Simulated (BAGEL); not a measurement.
# CH6BFSi (SMILES CB(F)[SiH3]): PBE0/def2-SVP (density fitting with qzvpp-jkfit)

Aim: the energy change on altering one bond length of CH6BFSi at PBE0/def2-SVP (density fitting with qzvpp-jkfit), from 2 runs. 

Program for the calculation: BAGEL 1.2.2.

1 further run of the same task is left out (set aside as unsound or not needed).

## Step 1: The molecule

The species is CH6BFSi (10 atoms), meant as a singlet with charge 0. SMILES: `CB(F)[SiH3]`. Geometry: relaxed at PBE0-D4/def2-TZVP.

Bond lengths: C1–B2 1.557 Å, B2–F3 1.332 Å, B2–Si4 2.045 Å, C1–H5 1.096 Å, C1–H6 1.092 Å, C1–H7 1.096 Å, Si4–H8 1.490 Å, Si4–H9 1.489 Å, Si4–H10 1.490 Å. Some angles: C1–B2–F3 118.9°, C1–B2–Si4 124.9°, F3–B2–Si4 116.2°, B2–C1–H5 109.9°, B2–C1–H6 113.7°, B2–C1–H7 109.8°, B2–Si4–H8 110.2°, B2–Si4–H9 111.8°, B2–Si4–H10 110.4°, H5–C1–H6 109.1°.

## Step 2: A single-point energy at PBE0/def2-SVP (density fitting with qzvpp-jkfit)

Contents of job.json:

```json
{ "bagel": [

{
  "title": "molecule",
  "basis": "svp",
  "df_basis": "qzvpp-jkfit",
  "angstrom": true,
  "geometry": [
    { "atom": "C", "xyz": [      -0.194700,       1.062600,      -1.173800 ] },
    { "atom": "B", "xyz": [       0.436400,      -0.202200,      -0.521600 ] },
    { "atom": "F", "xyz": [       1.334700,      -0.902100,      -1.212300 ] },
    { "atom": "Si", "xyz": [      -0.009900,      -0.900200,       1.348500 ] },
    { "atom": "H", "xyz": [      -0.019200,       1.937900,      -0.537600 ] },
    { "atom": "H", "xyz": [       0.178600,       1.270800,      -2.178600 ] },
    { "atom": "H", "xyz": [      -1.285200,       0.955600,      -1.212600 ] },
    { "atom": "H", "xyz": [      -0.585400,      -2.272200,       1.261900 ] },
    { "atom": "H", "xyz": [      -0.994000,      -0.026800,       2.045400 ] },
    { "atom": "H", "xyz": [       1.222000,      -0.974700,       2.183600 ] }
  ]
},

{ "title": "ks", "xc_func": "pbe0" },

{ "title": "print", "file": "orbitals.molden", "orbitals": true }

]}
```

The run is started by

```bash
$ BAGEL_NUM_THREADS=1 BAGEL job.json > job.out
```

Output:

```text
* using 1 threads per process

  ===============================================================
  ===============================================================

  *** Geometry ***

  { "atom" : "C", "xyz" : [     -0.367930,      2.008023,     -2.218161 ] },
  { "atom" : "B", "xyz" : [      0.824676,     -0.382103,     -0.985681 ] },
  { "atom" : "F", "xyz" : [      2.522217,     -1.704722,     -2.290915 ] },
  { "atom" : "Si", "xyz" : [     -0.018708,     -1.701131,      2.548296 ] },
  { "atom" : "H", "xyz" : [     -0.036283,      3.662100,     -1.015917 ] },
  { "atom" : "H", "xyz" : [      0.337505,      2.401464,     -4.116957 ] },
  { "atom" : "H", "xyz" : [     -2.428676,      1.805822,     -2.291482 ] },
  { "atom" : "H", "xyz" : [     -1.106246,     -4.293836,      2.384645 ] },
  { "atom" : "H", "xyz" : [     -1.878388,     -0.050645,      3.865246 ] },
  { "atom" : "H", "xyz" : [      2.309245,     -1.841916,      4.126406 ] },

  Number of auxiliary basis functions:      463

  Since a DF basis is specified, we compute 2- and 3-index integrals:
    o Being stored without compression. Storage requirement is 0.030 GB

  Number of basis functions:       90
  Number of electrons      :       40

    * METHOD: MOLECULE                             0.35

  *** Kohn-Sham DFT ***

    * Removing 17994 points whose weight is below 1.00e-10
    * Grid points: 131066

  === Nuclear Repulsion ===
   144.5030856416

       - DIIS with orbital gradients will be used.

  === KS iteration (pbe0 / svp) ===
      0       -425.10022691          0.11125075           0.60
      1       -381.05450989          0.14767717           0.57
      2       -417.00443697          0.14879655           0.57
      3       -439.39194104          0.09677335           0.57
      4       -442.30858754          0.09757511           0.58
      5       -452.75794316          0.07012045           0.58
      6       -455.06174419          0.02430795           0.58
      7       -455.22465363          0.01750735           0.58
      8       -455.37302939          0.00881290           0.58
      9       -455.41514914          0.00304569           0.58
     10       -455.42047605          0.00073761           0.58
     11       -455.42074827          0.00013526           0.58
     12       -455.42075896          0.00002334           0.58
     13       -455.42075931          0.00000691           0.58
     14       -455.42075934          0.00000112           0.58
     15       -455.42075934          0.00000034           0.58
     16       -455.42075934          0.00000014           0.58
     17       -455.42075934          0.00000005           0.58
     18       -455.42075934          0.00000001           0.58
    * SCF iteration converged.

    * Permanent dipole moment:
           (    0.250822,    -0.437341,     0.162714) a.u.

    * METHOD: KS                                  12.11

    * METHOD: PRINT                                0.04

  ===============================================================
```

Run time: 13 s. Hardware: 1 thread of Arm Neoverse N1, shared host; peak memory 0.53 GiB.

## Step 3: The distorted shape, same level

Contents of calc.json:

```json
{ "bagel": [

{
  "title": "molecule",
  "basis": "svp",
  "df_basis": "qzvpp-jkfit",
  "angstrom": true,
  "geometry": [
    { "atom": "C", "xyz": [      -0.250686,       1.031375,      -1.023104 ] },
    { "atom": "B", "xyz": [       0.380414,      -0.233425,      -0.370904 ] },
    { "atom": "F", "xyz": [       1.278714,      -0.933325,      -1.061604 ] },
    { "atom": "Si", "xyz": [      -0.065886,      -0.931425,       1.499196 ] },
    { "atom": "H", "xyz": [      -0.075186,       1.906675,      -0.386904 ] },
    { "atom": "H", "xyz": [       0.178600,       1.270800,      -2.178600 ] },
    { "atom": "H", "xyz": [      -1.341186,       0.924375,      -1.061904 ] },
    { "atom": "H", "xyz": [      -0.641386,      -2.303425,       1.412596 ] },
    { "atom": "H", "xyz": [      -1.049986,      -0.058025,       2.196096 ] },
    { "atom": "H", "xyz": [       1.166014,      -1.005925,       2.334296 ] }
  ]
},

{
  "title": "ks",
  "xc_func": "pbe0"
},

{
  "title": "print",
  "file": "orbitals.molden",
  "orbitals": true
}

]}
```

The run is started by

```bash
$ BAGEL_NUM_THREADS=1 BAGEL calc.json > calc.out
```

Output:

```text
* using 1 threads per process

  ===============================================================
  ===============================================================

  *** Geometry ***

  { "atom" : "C", "xyz" : [     -0.473728,      1.949016,     -1.933386 ] },
  { "atom" : "B", "xyz" : [      0.718878,     -0.441109,     -0.700907 ] },
  { "atom" : "F", "xyz" : [      2.416419,     -1.763729,     -2.006141 ] },
  { "atom" : "Si", "xyz" : [     -0.124506,     -1.760138,      2.833070 ] },
  { "atom" : "H", "xyz" : [     -0.142081,      3.603094,     -0.731143 ] },
  { "atom" : "H", "xyz" : [      0.337505,      2.401464,     -4.116957 ] },
  { "atom" : "H", "xyz" : [     -2.534474,      1.746816,     -2.006708 ] },
  { "atom" : "H", "xyz" : [     -1.212044,     -4.352842,      2.669420 ] },
  { "atom" : "H", "xyz" : [     -1.984186,     -0.109651,      4.150020 ] },
  { "atom" : "H", "xyz" : [      2.203447,     -1.900923,      4.411180 ] },

  Number of auxiliary basis functions:      463

  Since a DF basis is specified, we compute 2- and 3-index integrals:
    o Being stored without compression. Storage requirement is 0.030 GB

  Number of basis functions:       90
  Number of electrons      :       40

    * METHOD: MOLECULE                             0.36

  *** Kohn-Sham DFT ***

    * Removing 17770 points whose weight is below 1.00e-10
    * Grid points: 131290

  === Nuclear Repulsion ===
   143.9060692587

       - DIIS with orbital gradients will be used.

  === KS iteration (pbe0 / svp) ===
      0       -425.19239786          0.11030860           0.60
      1       -382.07047900          0.14536915           0.58
      2       -417.29745364          0.14901730           0.58
      3       -439.17403248          0.09778981           0.58
      4       -442.71574835          0.09651980           0.58
      5       -446.05326597          0.09537189           0.59
      6       -454.87161440          0.03033492           0.58
      7       -454.86255628          0.03153735           0.60
      8       -455.34841396          0.01012998           0.59
      9       -455.39762879          0.00461616           0.59
     10       -455.40873170          0.00123194           0.59
     11       -455.40943250          0.00030149           0.59
     12       -455.40948102          0.00004204           0.58
     13       -455.40948210          0.00000833           0.59
     14       -455.40948215          0.00000155           0.59
     15       -455.40948216          0.00000066           0.59
     16       -455.40948216          0.00000038           0.59
     17       -455.40948216          0.00000009           0.59
     18       -455.40948216          0.00000002           0.59
     19       -455.40948216          0.00000001           0.59
    * SCF iteration converged.

    * Permanent dipole moment:
           (    0.257075,    -0.415213,     0.118648) a.u.

    * METHOD: KS                                  12.97

    * METHOD: PRINT                                0.03

  ===============================================================
```

Wall time 14 s (1 thread of Arm Neoverse N1, shared host); peak memory 0.53 GiB.

## Step 4: What came out

Level: PBE0/def2-SVP (density fitting with qzvpp-jkfit).

| quantity | value |
| --- | --- |
| first shape: total energy | -455.42076 Eh |
| first shape: dipole moment | 1.35 D |
| first shape: HOMO energy | -7.92 eV |
| first shape: LUMO energy | -1.10 eV |
| first shape: HOMO–LUMO gap | 6.82 eV |
| distorted shape: total energy | -455.40948 Eh |
| distorted shape: dipole moment | 1.28 D |
| distorted shape: HOMO energy | -7.94 eV |
| distorted shape: LUMO energy | -1.12 eV |
| distorted shape: HOMO–LUMO gap | 6.82 eV |
| energy change with the C1–H6 bond stretched from 1.092 to 1.256 Å | 0.307 eV |

**Reading.** With the C1–H6 bond stretched from 1.092 to 1.256 Å the energy rises by 0.31 eV (7.1 kcal/mol). The first shape isn't relaxed at this level, so the change isn't measured from a minimum.
